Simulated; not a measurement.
**TiPb: response at fixed volumes**

This session takes TiPb and sets out to find the volume at zero pressure and see how it responds at chosen volumes.

Program: an electronic-structure code. Level of theory: DFT PBEsol, scalar-relativistic, plane waves, PAW. These are calculated values, not measurements.

## Step 1: The structure to begin with

Symmetry: Pm-3m, No. 221, cubic system. The conventional cell has a = 3.528 Å, b = 3.528 Å, c = 3.528 Å, α = 90.00°, β = 90.00°, γ = 90.00°. Around Ti (site symmetry m-3m) lie 8 Pb at 3.06 Å. Around Pb (site symmetry m-3m) lie 8 Ti at 3.06 Å.

As a file:

```
CELL_PARAMETERS angstrom
3.52819 0.00000 0.00000
0.00000 3.52819 0.00000
0.00000 0.00000 3.52819
ATOMIC_POSITIONS crystal
Ti 0.00000 0.00000 0.00000
Pb 0.50000 0.50000 0.50000
```

The cell was made up by rule, so the compound may not exist in this form.

The cell is the ideal cubic caesium chloride prototype; whether it is the stable structure of this composition wasn't checked.

## Step 2: Coarse point 1 of the search for the rest volume

input.yaml

```yaml
crystal:
  lattice:
    - [3.528187495, 0.0, 0.0]
    - [0.0, 3.528187495, 0.0]
    - [0.0, 0.0, 3.528187495]
  atoms:
    - { symbol: Ti, position: [0.0, 0.0, 0.0] }
    - { symbol: Pb, position: [0.5, 0.5, 0.5] }
basis:
  ecutwfc: 420
kpoints:
  mp_grid: { grid: [6, 6, 6] }
hamiltonian:
  xc: pbesol
scf:
  occupations: { method: gaussian, width: 0.05 }
output:
  forces: true
  stress: true
  eigenvalues: true
```

Command:

```console
dft run input.yaml --threads 1 --pin off --max-ram 1228MiB --backend cpu --events-out ev --progress --plain --runs-dir out
```

The log of the run (excerpt; [...] marks lines left out):

```text
[...]
SCF converged after 6 iterations
Free energy (F): -14228.470873 eV
[...]
E sigma→0 (E₀):  -14228.466778 eV
Entropy (-TS):   -0.008189 eV (-4.094 meV/atom)
Fermi energy:    13.012876 eV
[...]
--- Forces (eV/Å), atoms counted from 1 ---
  atom   1  Ti    -0.00000000     0.00000000    -0.00000000
  atom   2  Pb     0.00000000     0.00000000    -0.00000000
[...]
--- Stress (GPa, compression-positive) ---
       -5.463583       0.000000       0.000000
       -0.000000      -5.463583      -0.000000
        0.000000      -0.000000      -5.463583
  P = ⅓ Tr σ = -5.4636 GPa (-54.636 kbar)
--- Band table (eV; the first three rows and the last of 20) ---
  k-point 0: bands = ["-43.9330", "-20.2785", "-20.2785", "-20.2785", "-3.7508", "-3.7508", "-3.5095", "-3.5095", "-3.5095", "1.8363", "12.3873", "12.3873", "14.3580", "14.3580", "14.3580", "15.3071", "15.3071"]
[...]
```

Wall time 2.1 s (1 thread of Arm Neoverse N1, shared host); peak memory 0.29 GiB.

## Step 3: Seeking zero pressure, try 2

Edit input.yaml of step 2 so:

```diff
@@ -2,5 +2,5 @@
   lattice:
-    - [3.528187495, 0.0, 0.0]
-    - [0.0, 3.528187495, 0.0]
-    - [0.0, 0.0, 3.528187495]
+    - [3.4738076875, 0.0, 0.0]
+    - [0.0, 3.4738076875, 0.0]
+    - [0.0, 0.0, 3.4738076875]
   atoms:
```

Command:

```console
dft run input.yaml --threads 1 --pin off --max-ram 1228MiB --backend cpu --events-out ev --progress --plain --runs-dir out
```

The log of the run (excerpt; [...] marks lines left out):

```text
[...]
SCF converged after 6 iterations
Free energy (F): -14228.518377 eV
[...]
E sigma→0 (E₀):  -14228.513908 eV
Entropy (-TS):   -0.008937 eV (-4.469 meV/atom)
Fermi energy:    13.774991 eV
[...]
--- Forces (eV/Å), atoms counted from 1 ---
  atom   1  Ti    -0.00000000     0.00000000     0.00000000
  atom   2  Pb     0.00000000     0.00000000    -0.00000000
[...]
--- Stress (GPa, compression-positive) ---
       -1.992968       0.000000       0.000000
        0.000000      -1.992968       0.000000
        0.000000       0.000000      -1.992968
  P = ⅓ Tr σ = -1.9930 GPa (-19.930 kbar)
--- Band table (eV; the first three rows and the last of 20) ---
  k-point 0: bands = ["-43.0697", "-19.4205", "-19.4205", "-19.4205", "-3.0661", "-3.0661", "-2.7843", "-2.7843", "-2.7843", "2.3183", "13.1092", "13.1092", "15.2193", "15.2193", "15.2193", "16.1816", "16.1816"]
[...]
```

Run time: 2 s. Hardware: 1 thread of Arm Neoverse N1, shared host; peak memory 0.29 GiB.

## Step 4: Seeking zero pressure, try 3

Edit input.yaml of step 3 so:

```diff
@@ -2,5 +2,5 @@
   lattice:
-    - [3.4738076875, 0.0, 0.0]
-    - [0.0, 3.4738076875, 0.0]
-    - [0.0, 0.0, 3.4738076875]
+    - [3.4473731326, 0.0, 0.0]
+    - [0.0, 3.4473731326, 0.0]
+    - [0.0, 0.0, 3.4473731326]
   atoms:
```

Command:

```console
dft run input.yaml --threads 1 --pin off --max-ram 1228MiB --backend cpu --events-out ev --progress --plain --runs-dir out
```

The log of the run (excerpt; [...] marks lines left out):

```text
[...]
SCF converged after 6 iterations
Free energy (F): -14228.524383 eV
[...]
E sigma→0 (E₀):  -14228.519669 eV
Entropy (-TS):   -0.009429 eV (-4.714 meV/atom)
Fermi energy:    14.162009 eV
[...]
--- Forces (eV/Å), atoms counted from 1 ---
  atom   1  Ti    -0.00000000     0.00000000     0.00000000
  atom   2  Pb     0.00000000    -0.00000000    -0.00000000
[...]
--- Stress (GPa, compression-positive) ---
        0.010509       0.000000       0.000000
        0.000000       0.010509       0.000000
        0.000000      -0.000000       0.010509
  P = ⅓ Tr σ = 0.0105 GPa (0.105 kbar)
--- Band table (eV; the first three rows and the last of 20) ---
  k-point 0: bands = ["-42.6304", "-18.9840", "-18.9840", "-18.9840", "-2.7223", "-2.7223", "-2.4185", "-2.4185", "-2.4185", "2.5633", "13.4760", "13.4760", "15.6576", "15.6576", "15.6576", "16.6267", "16.6267"]
[...]
```

It took 2 s on 1 thread of Arm Neoverse N1, shared host; peak memory 0.29 GiB.

Symmetry fixes shape and atoms, so only the volume is sought, on a coarse mesh:

```csv
try,volume (Å³/atom),pressure (GPa)
1,21.960,-5.46
2,20.960,-1.99
3,20.485,0.01
```

## Step 5: Single point at 1.000 V0

input.yaml

```yaml
crystal:
  lattice:
    - [3.4474, 0.0, 0.0]
    - [0.0, 3.4474, 0.0]
    - [0.0, 0.0, 3.4474]
  atoms:
    - { symbol: Ti, position: [0.0, 0.0, 0.0] }
    - { symbol: Pb, position: [0.5, 0.5, 0.5] }
basis:
  ecutwfc: 420
kpoints:
  mp_grid: { grid: [12, 12, 12] }
hamiltonian:
  xc: pbesol
scf:
  occupations: { method: fermi_dirac, width: 0.15 }
output:
  forces: true
  stress: true
  eigenvalues: true
```

Command:

```console
dft run input.yaml --threads 1 --pin off --max-ram 1228MiB --backend cpu --events-out ev --progress --plain --runs-dir out
```

The log of the run (excerpt; [...] marks lines left out):

```text
Warning: RAYON_NUM_THREADS=1 ignored (pool sized by the plan → 1); use --threads N
band count auto-derived: 18 (N_el = 26.0; filled up to band 13; 17 by the electrons, moments and atoms)
[...]
Pseudopotentials: kind: paw
Pseudopotential: Ti, paw, valence charge 12, recommended cutoff 420 eV (normal), Ti.paw
Pseudopotential: Pb, paw, valence charge 14, recommended cutoff 420 eV (normal), Pb.paw
Functional definition: PBEsol
[...]
Crystal: 2 atoms, lattice volume = 40.971 Å³
Basis set: ecut = 420 eV, 799 PW (Γ), exchange–correlation on 48×48×48 points (8 copies of the dense FFT grid, shifted against one another)
Bands: 18, of which v1, the nominal top of the filled ones, is band 13 counted from 1 (12 counted from 0)
Symmetry: 48 space group operations
Space group: Pm-3m (ITA 221), of the structure as read, at distance tolerance 3.4e-5 Å
k-points: 84 of 1728
[...]
SCF iter   6: F=-14228.632429 eV  HF=-14228.632429 eV  |F-HF|=1.78e-9  |Δ(HF+E_count)|=   7.67e-8  Δρ=2.35e-6  dr2=2.77e-9  ethr=3.85e-10  ⟨swp⟩=6.5  Hψ=6239  notcnv=0
[...]
SCF converged after 6 iterations
Free energy (F): -14228.632429 eV
[...]
E sigma→0 (E₀):  -14228.514791 eV
Entropy (-TS):   -0.235276 eV (-117.638 meV/atom)
Fermi energy:    14.232222 eV
[...]
--- Forces (eV/Å), atoms counted from 1 ---
  atom   1  Ti    -0.00000000     0.00000000     0.00000000
  atom   2  Pb     0.00000000     0.00000000     0.00000000
[...]
--- Stress (GPa, compression-positive) ---
        0.349064       0.000000       0.000000
        0.000000       0.349064       0.000000
        0.000000       0.000000       0.349064
  P = ⅓ Tr σ = 0.3491 GPa (3.491 kbar)
--- Band table (eV; the first three rows and the last of 84) ---
  k-point 0: bands = ["-42.5876", "-18.9442", "-18.9442", "-18.9442", "-2.7257", "-2.7257", "-2.4219", "-2.4219", "-2.4219", "2.5620", "13.4955", "13.4955", "15.6880", "15.6880", "15.6880", "16.6263", "16.6263", "16.6263"]
[...]
```

It took 5.5 s on 1 thread of Arm Neoverse N1, shared host; peak memory 0.34 GiB.

## Step 6: Phonons at Γ at 1.000 V0

Edit input.yaml of step 5 so:

```diff
@@ -17,4 +17,5 @@
 output:
-  forces: true
-  stress: true
   eigenvalues: true
+phonons:
+  method: dfpt
+  eigenvectors: true
```

Command:

```console
dft run input.yaml --threads 1 --pin off --max-ram 1228MiB --backend cpu --events-out ev --progress --plain --runs-dir out
```

The log of the run:

```text
Warning: RAYON_NUM_THREADS=1 ignored (pool sized by the plan → 1); use --threads N
band count auto-derived: 18 (N_el = 26.0; filled up to band 13; 17 by the electrons, moments and atoms)
Engine: dft, aarch64-unknown-linux-gnu
[... 4 set-up lines as earlier in the session ...]
  exchange = pbesol_x
  correlation = pbesol_c
Crystal: 2 atoms, lattice volume = 40.971 Å³
Basis set: ecut = 420 eV, 799 PW (Γ), exchange–correlation on 48×48×48 points (8 copies of the dense FFT grid, shifted against one another)
Bands: 18, of which v1, the nominal top of the filled ones, is band 13 counted from 1 (12 counted from 0)
[... 1 set-up line as earlier in the session ...]
k-points: 196 of 1728 (irreducible under 8 space group operations, time reversal used)
Non-local potential: Ti, projectors of the file, l = 0: 3, l = 1: 2, l = 2: 3, l = 3: 1
Non-local potential: Pb, projectors of the file, l = 0: 2, l = 1: 2, l = 2: 2, l = 3: 2
PAW form: soft (Blöchl's): semilocal exchange-correlation on the pseudo side does not see the compensation charge
PAW frozen core: Ti, regenerated for the run's functional, and the local potential with it (the file was generated under x = pbe(κ = 0.804, μ = 0.2195149727645171), c = pbe(β = 0.06672455060314922))
PAW frozen core: Pb, regenerated for the run's functional, and the local potential with it (the file was generated under x = pbe(κ = 0.804, μ = 0.2195149727645171), c = pbe(β = 0.06672455060314922))
PAW one-centre angular grid: Ti, 590 points (default); XC on 64 Gauss nodes
PAW one-centre angular grid: Pb, 590 points (default); XC on 64 Gauss nodes
Initial density: superposition of atomic densities (neutral atoms: chi_scale 0, normalization atom), corrected by the library's trained network
Initial wavefunctions: pseudopotential atomic-orbital guess
Functional: x = pbesol(κ = 0.804, μ = 0.12345679012345678), c = pbesol(β = 0.046)
SCF iter   1: F=—  HF=-14228.635194 eV  |F-HF|=—  |Δ(HF+E_count)|=         —  Δρ=5.49e-3  dr2=1.26e-2  ethr=1.77e-3  ⟨swp⟩=5.2  Hψ=15341  notcnv=0
preconditioner: auto → none  [metal: Δε(μ)=0.057 eV  Ē_g=13.122 eV  σ=0.150 eV  W_gap=0.09  n_scr=6 (ndim 8)  ℏωp=24.6 eV  f_vac=0.000  D(μ)=3.28/eV (n_scr^D=32)  sad-step TF]
SCF iter   2: F=—  HF=-14228.633297 eV  |F-HF|=—  |Δ(HF+E_count)|=   1.90e-3  Δρ=3.23e-3  dr2=4.80e-3  ethr=4.83e-5  ⟨swp⟩=1.6  Hψ=5245  notcnv=0
SCF iter   3: F=—  HF=-14228.632431 eV  |F-HF|=—  |Δ(HF+E_count)|=   8.65e-4  Δρ=3.61e-4  dr2=6.03e-5  ethr=1.84e-5  ⟨swp⟩=2.5  Hψ=5303  notcnv=0
SCF iter   4: F=—  HF=-14228.632441 eV  |F-HF|=—  |Δ(HF+E_count)|=   9.74e-6  Δρ=2.21e-4  dr2=2.74e-5  ethr=2.32e-7  ⟨swp⟩=2.0  Hψ=5356  notcnv=0
SCF iter   5: F=—  HF=-14228.632427 eV  |F-HF|=—  |Δ(HF+E_count)|=   1.44e-5  Δρ=3.04e-5  dr2=1.57e-7  ethr=1.06e-7  ⟨swp⟩=2.0  Hψ=5148  notcnv=0
SCF iter   6: F=—  HF=-14228.632429 eV  |F-HF|=—  |Δ(HF+E_count)|=   2.51e-6  Δρ=2.53e-6  dr2=3.53e-9  ethr=6.02e-10  ⟨swp⟩=2.1  Hψ=4823  notcnv=0
SCF iter   7: F=—  HF=-14228.632429 eV  |F-HF|=—  |Δ(HF+E_count)|=  6.95e-10  Δρ=2.85e-7  dr2=2.11e-11  ethr=1.36e-11  ⟨swp⟩=2.0  Hψ=5292  notcnv=0
SCF iter   8: F=-14228.632429 eV  HF=-14228.632429 eV  |F-HF|=7.28e-12  |Δ(HF+E_count)|=  9.09e-12  Δρ=8.84e-8  dr2=2.51e-12  ethr=1.00e-12  ⟨swp⟩=7.0  Hψ=17643  notcnv=0
SCF 1 converged in 8 iterations: F = -14228.632429 eV  dr2 = 2.51e-12
DFPT response loops at Γ: preconditioner auto → Kerker (q_TF=auto, 2.529 Å⁻¹) (partly filled bands, converged f_vac=0.000); β = 1.00, the filter's whole step (`scf.mixing.beta` (0.50) is not read by the response loops under this deck's `scf.mixing.preconditioner`; to damp them name `kerker` or `kerker_dos`, under which they read `scf.mixing.beta`, and type it under 1.00, their step now; both keys bind the ground state too); Broyden in place of MSR1
SCF converged after 8 iterations
Free energy (F): -14228.632429 eV
Harris-Foulkes:  -14228.632429 eV  (|F-HF|=7.28e-12)
Internal energy: -14228.397153 eV  (E = F + TS)
E sigma→0 (E₀):  -14228.514791 eV
Entropy (-TS):   -0.235276 eV (-117.638 meV/atom)
Fermi energy:    14.232216 eV
--- Per-component energies (eV) ---
  E_band       = -139.827593
  E_kinetic    = 566.350640
  E_local      = -1663.160864  (includes V_loc(G=0)·N_el)
  E_nonlocal   = 363.361286
  E_hartree    = 680.988179
  E_xc         = -315.859026
  E_vxc        = -254.775333  (∫ρ·V_xc dr)
  E_paw        = -11282.820924  (= ΣΔE_a)
  E_vpaw       = -513.579892  (= ΣTr[D̂ρ^β])
  E_aug_tail   = 0.000129  (compensation charges beyond the density's cutoff)
  E_ewald      = -2577.458074
  E_core_change = 0.201501  (= ΣΔE_core)
  E_smearing   = -0.235276  (= −TS)
  E_closure    = -0.000000  (closes the sum)
  Σ components = -14228.632429   (vs F -14228.632429, Δ=0.00e0)
--- Band table (eV; the first three rows and the last of 196) ---
  k-point 0: bands = ["-42.5877", "-18.9442", "-18.9442", "-18.9442", "-2.7256", "-2.7256", "-2.4218", "-2.4218", "-2.4218", "2.5620", "13.4955", "13.4955", "15.6880", "15.6880", "15.6880", "16.6264", "16.6264", "16.6264"]
  k-point 1: bands = ["-42.5873", "-18.9495", "-18.9439", "-18.9439", "-2.7235", "-2.7056", "-2.4277", "-2.4277", "-2.4207", "2.6532", "13.3367", "13.5030", "15.3598", "15.3598", "15.6826", "16.1027", "17.0603", "17.0603"]
  k-point 2: bands = ["-42.5863", "-18.9638", "-18.9429", "-18.9429", "-2.7179", "-2.6511", "-2.4439", "-2.4439", "-2.4176", "2.9237", "12.6380", "13.5237", "14.8764", "14.8764", "15.5537", "15.6678", "17.8624", "17.8624"]
  k-point 195: bands = ["-42.5725", "-19.0039", "-19.0039", "-19.0039", "-2.6256", "-2.6256", "-2.6256", "-2.2159", "-2.2159", "8.3809", "10.8455", "10.8455", "10.8455", "16.3500", "16.3500", "17.4710", "17.4710", "17.4710"]
--- Phonons (Γ-DFPT): 2 representative perturbations + reference, on 196 of 1728 k-points (Σ response iterations 6) ---
  k mesh reduced under 8 symmetry operations, with k and −k counted as one. Each operation leaves every solved perturbation unchanged. A smaller set is not used because it would not reduce the number of displacements times k-points to solve
  ASR residual: 1.647e-3 → 0.000e0 eV/Å²; symmetrization residual: 1.345e-5 eV/Å²
  ASR residual per site (eV/Å²): 1.65e-3 7.58e-5
  Γ frequencies (cm⁻¹): 0.00 0.00 0.00 178.60 178.60 178.60
  non-analytic LO–TO correction: not included (Born effective charges unavailable; polar crystals: no LO–TO splitting at Γ)
```

Wall time 68 s (1 thread of Arm Neoverse N1, shared host); peak memory 0.72 GiB.

The optical modes at Γ, the three translations left out (i: imaginary):

```csv
cm⁻¹,modes
179,3
```

Displacements in the lowest optical mode (179 cm⁻¹), eigenvector over the root of the mass, scaled so that the longest move is 1. It is one member of a degenerate level, so its direction within the level is arbitrary.

```csv
atom,x,y,z
Ti1,0.00,0.00,1.00
Pb2,0.00,0.00,-0.23
```

## Step 7: Single point at 0.932 V0

Edit input.yaml of step 6 so:

```diff
@@ -2,5 +2,5 @@
   lattice:
-    - [3.4474, 0.0, 0.0]
-    - [0.0, 3.4474, 0.0]
-    - [0.0, 0.0, 3.4474]
+    - [3.3674, 0.0, 0.0]
+    - [0.0, 3.3674, 0.0]
+    - [0.0, 0.0, 3.3674]
   atoms:
@@ -17,5 +17,4 @@
 output:
+  forces: true
+  stress: true
   eigenvalues: true
-phonons:
-  method: dfpt
-  eigenvectors: true
```

Command:

```console
dft run input.yaml --threads 1 --pin off --max-ram 1228MiB --backend cpu --events-out ev --progress --plain --runs-dir out
```

The log of the run (excerpt; [...] marks lines left out):

```text
Warning: RAYON_NUM_THREADS=1 ignored (pool sized by the plan → 1); use --threads N
band count auto-derived: 18 (N_el = 26.0; filled up to band 13; 17 by the electrons, moments and atoms)
[...]
[... 4 set-up lines as earlier in the session ...]
[...]
Crystal: 2 atoms, lattice volume = 38.184 Å³
Basis set: ecut = 420 eV, 739 PW (Γ), exchange–correlation on 48×48×48 points (8 copies of the dense FFT grid, shifted against one another)
Bands: 18, of which v1, the nominal top of the filled ones, is band 13 counted from 1 (12 counted from 0)
[... 2 set-up lines as earlier in the session ...]
k-points: 84 of 1728
[...]
SCF iter   6: F=-14228.566734 eV  HF=-14228.566734 eV  |F-HF|=3.09e-9  |Δ(HF+E_count)|=   6.11e-8  Δρ=3.21e-6  dr2=3.76e-9  ethr=3.85e-10  ⟨swp⟩=6.3  Hψ=6563  notcnv=0
[...]
SCF converged after 6 iterations
Free energy (F): -14228.566734 eV
[...]
E sigma→0 (E₀):  -14228.456837 eV
Entropy (-TS):   -0.219794 eV (-109.897 meV/atom)
Fermi energy:    15.495702 eV
[...]
--- Forces (eV/Å), atoms counted from 1 ---
  atom   1  Ti    -0.00000000     0.00000000    -0.00000000
  atom   2  Pb     0.00000000     0.00000000     0.00000000
[...]
--- Stress (GPa, compression-positive) ---
        7.651930       0.000000       0.000000
       -0.000000       7.651930       0.000000
        0.000000       0.000000       7.651930
  P = ⅓ Tr σ = 7.6519 GPa (76.519 kbar)
--- Band table (eV; the first three rows and the last of 84) ---
  k-point 0: bands = ["-41.1671", "-17.5334", "-17.5334", "-17.5334", "-1.6551", "-1.6551", "-1.2744", "-1.2744", "-1.2744", "3.3451", "14.6795", "14.6795", "17.1048", "17.1048", "17.1048", "18.0560", "18.0560", "18.0560"]
[...]
```

It took 5.4 s on 1 thread of Arm Neoverse N1, shared host; peak memory 0.34 GiB.

[end of part 1 of 2]
